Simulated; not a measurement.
# CsLi7H8S8: the cost of one run

Computed with an electronic-structure code (DFT, PBE, plane-wave PAW, default files, scalar-relativistic, as far as a step names no other, unless a step's input says otherwise).

## (1) The starting structure

It takes space group C2 (No. 5, monoclinic). The conventional cell has a = 11.237 Å, b = 11.030 Å, c = 8.335 Å, α = 90.00°, β = 132.38°, γ = 90.00°. Cs (site symmetry 2) has 4 S at 2.49 to 2.51 Å and 4 H at 2.86 to 2.92 Å as nearest neighbours. Around Li (site symmetry 1) lie 4 S at 2.49 to 2.51 Å and 4 H at 2.86 to 2.92 Å. Li (site symmetry 2) is surrounded by 4 S at 2.49 to 2.51 Å and 4 H at 2.86 to 2.92 Å. Around H (site symmetry 1) lie 1 S at 1.35 Å. Only part of the 14 independent sites is listed.

Coordinates:

```
Cs Li H S
1.0
    -6.15687    0.00000    5.51478
     6.15687   -5.61840    0.00000
     6.15687    5.61840    0.00000
Cs Li H S
1 7 8 8
Direct
  0.50166 0.50083 0.50083
  0.00166 0.00083 0.50083
  0.00166 0.50083 0.00083
  0.50166 0.00083 0.00083
  0.50166 0.25083 0.25083
  0.00166 0.75083 0.25083
  0.00166 0.25083 0.75083
  0.50166 0.75083 0.75083
  0.55829 0.61674 0.19154
  0.05829 0.11675 0.19154
  0.05829 0.61674 0.69154
  0.55829 0.11675 0.69154
  0.55829 0.44155 0.86674
  0.05829 0.94154 0.86674
  0.05829 0.44155 0.36674
  0.55829 0.94154 0.36674
  0.73705 0.61267 0.87438
  0.23705 0.11267 0.87438
  0.23705 0.61267 0.37438
  0.73705 0.11267 0.37438
  0.73705 0.62438 0.36267
  0.23705 0.12438 0.36267
  0.23705 0.62438 0.86267
  0.73705 0.12438 0.86267
```

Atom 1 of the input is the impurity.

## (2) Gradients at the starting positions

input.yaml

```yaml
crystal:
  lattice:
    - [-6.15687, 0.0, 5.51478]
    - [6.15687, -5.6184, 0.0]
    - [6.15687, 5.6184, 0.0]
  atoms:
    - { symbol: Cs, position: [0.50166, 0.50083, 0.50083] }
    - { symbol: Li, position: [0.00166, 0.00083, 0.50083] }
    - { symbol: Li, position: [0.00166, 0.50083, 0.00083] }
    - { symbol: Li, position: [0.50166, 0.00083, 0.00083] }
    - { symbol: Li, position: [0.50166, 0.25083, 0.25083] }
    - { symbol: Li, position: [0.00166, 0.75083, 0.25083] }
    - { symbol: Li, position: [0.00166, 0.25083, 0.75083] }
    - { symbol: Li, position: [0.50166, 0.75083, 0.75083] }
    - { symbol: H, position: [0.55829, 0.616745, 0.191545] }
    - { symbol: H, position: [0.05829, 0.116745, 0.191545] }
    - { symbol: H, position: [0.05829, 0.616745, 0.691545] }
    - { symbol: H, position: [0.55829, 0.116745, 0.691545] }
    - { symbol: H, position: [0.55829, 0.441545, 0.866745] }
    - { symbol: H, position: [0.05829, 0.941545, 0.866745] }
    - { symbol: H, position: [0.05829, 0.441545, 0.366745] }
    - { symbol: H, position: [0.55829, 0.941545, 0.366745] }
    - { symbol: S, position: [0.73705, 0.61267, 0.87438] }
    - { symbol: S, position: [0.23705, 0.11267, 0.87438] }
    - { symbol: S, position: [0.23705, 0.61267, 0.37438] }
    - { symbol: S, position: [0.73705, 0.11267, 0.37438] }
    - { symbol: S, position: [0.73705, 0.62438, 0.36267] }
    - { symbol: S, position: [0.23705, 0.12438, 0.36267] }
    - { symbol: S, position: [0.23705, 0.62438, 0.86267] }
    - { symbol: S, position: [0.73705, 0.12438, 0.86267] }
kpoints:
  mp_grid: { grid: [3, 3, 3] }
scf:
  occupations: { method: fermi_dirac, width: 0.01 }
hamiltonian:
  xc: pbe
  pseudopotentials: { kind: paw }
output:
  forces: true
  stress: true
  populations: true
  efg:
    quadrupole_moments_barn: { Cs: -0.00343, Li: -0.0401, H: 0.00285783, S: -0.0694 }
    contact_densities: true
  write_density: true
  write_potential: true
  elf: true
  volumetric_format: npy
```

On the command line:

```sh
> dft run input.yaml --threads 1 --pin off --max-ram 2560MiB --backend cpu --events-out ev --progress --plain --runs-dir out
```

Q: Estimate wall time and peak memory on 1 thread of Intel Xeon 6975P-C (Granite Rapids), shared host.

About 22 s, with a peak of 0.81 GiB.
